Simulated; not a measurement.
# CCSDTQ/STO-3G run of F2 (fluorine)

What is the electronic atomisation energy of F2 (fluorine) at CCSDTQ/STO-3G? 

The calculation is run with an electronic-structure code.

21 further runs of the same task are left out: 21 set aside as unsound or not needed.

## (1) Starting point

F2 has 2 atoms, charge 0, and is taken as a singlet. As SMILES, `FF`. Geometry: relaxed at PBE0-D4/def2-TZVP.

Bond lengths: F1–F2 1.376 Å.

## (2) The energy at CCSDTQ/STO-3G

run.yaml

```yaml
basis:
  gaussian:
    orbitals: STO-3G
crystal:
  periodic: [false, false, false]
  atoms:
    - {symbol: F, position_ang: [-0.583900, 0.212400, -0.295000]}
    - {symbol: F, position_ang: [0.583900, -0.212400, 0.295000]}
scf:
  omitted_lower_state_checks: [cluster_reference, increment]
correlation:
  method: ccsdtq
  frozen_orbitals: {F: 1}
accuracy: high
total_charge: 0
```

The run is started by

```console
$ dft run run.yaml --threads 1 --pin off --max-ram 2610MiB --events-out events.jsonl --progress --plain --runs-dir runs
```

The log of the run, cut to the lines that bear on the results:

```text
Warning: RAYON_NUM_THREADS=1 ignored (pool sized by the plan → 1); use --threads N
Functional definition: HF
  name "HF"
[...]
149 factors; integrals over basis functions are off by at most 4.8e-8 eV
[...]
mean field -5332.76919117 eV, -195.9756530947 hartree, gradient 3.1e-8 eV, S^2 0.000000; 0 other end points of the search recorded, 0 dependent functions left out; unrestricted orbitals would lower it
2 core orbitals not correlated: weight in the atoms' cores, before any rotation towards them, 1.000 or more for the frozen orbitals, at most 0.000 for the correlated occupied ones
reference -5332.76919117 eV, -195.9756530947 hartree; 7, 7 occupied and 1, 1 virtual orbitals, 149 factors
second order -1.30322603 eV of doubles, -0.00000000 eV of singles
cycle   1  -1.74341222 eV  change   -4.4e-1 eV  update   5.8e-2
[...]
cycle  17  -2.02266486 eV  change   7.4e-11 eV  update  2.1e-11
Total energy: -5334.79185604 eV, -196.0499846575 hartree
Checks for a lower state left out: cluster_reference, increment
```

It took 1.2 s on 1 thread of Arm Neoverse V2, shared host.

## (3) The F atom, same level

in.yaml

```yaml
crystal:
  periodic: [false, false, false]
  atoms:
    - {symbol: F, position_ang: [0.000000, 0.000000, 0.000000]}
basis:
  gaussian:
    orbitals: STO-3G
magnetization:
  spin_polarized: true
  initial_magnetization: 1
correlation:
  method: ccsdtq
  frozen_orbitals: {F: 1}
accuracy: high
scf:
  omitted_lower_state_checks: [cluster_reference, increment]
```

Run the same way, it converges to -97.98651 Eh (log not shown).

## (4) Summary of results

Level: CCSDTQ/STO-3G, 2 core orbitals frozen.

| quantity | value |
| --- | --- |
| molecule: total energy | -196.04998 Eh |
| molecule: correlation energy (2 core orbitals frozen) | -74.3 mEh |
| molecule: T1 diagnostic | 0.004 |
| F atom: total energy | -97.98651 Eh |
| F atom: correlation energy (1 core orbital frozen) | 0.0 mEh |
| F atom: ⟨S²⟩ of the reference determinant | 0.750 |
| F atom: T1 diagnostic | 0.000 |
| electronic atomisation energy | 2.095 eV |

**Reading.** Taking the molecule apart into free atoms costs 2.09 eV (48 kcal/mol), before zero-point energy and without spin-orbit coupling. In a minimal basis such a difference can be off by several eV, whatever the method. The restricted solution (molecule) is unstable to spin breaking: an unrestricted one lies lower.
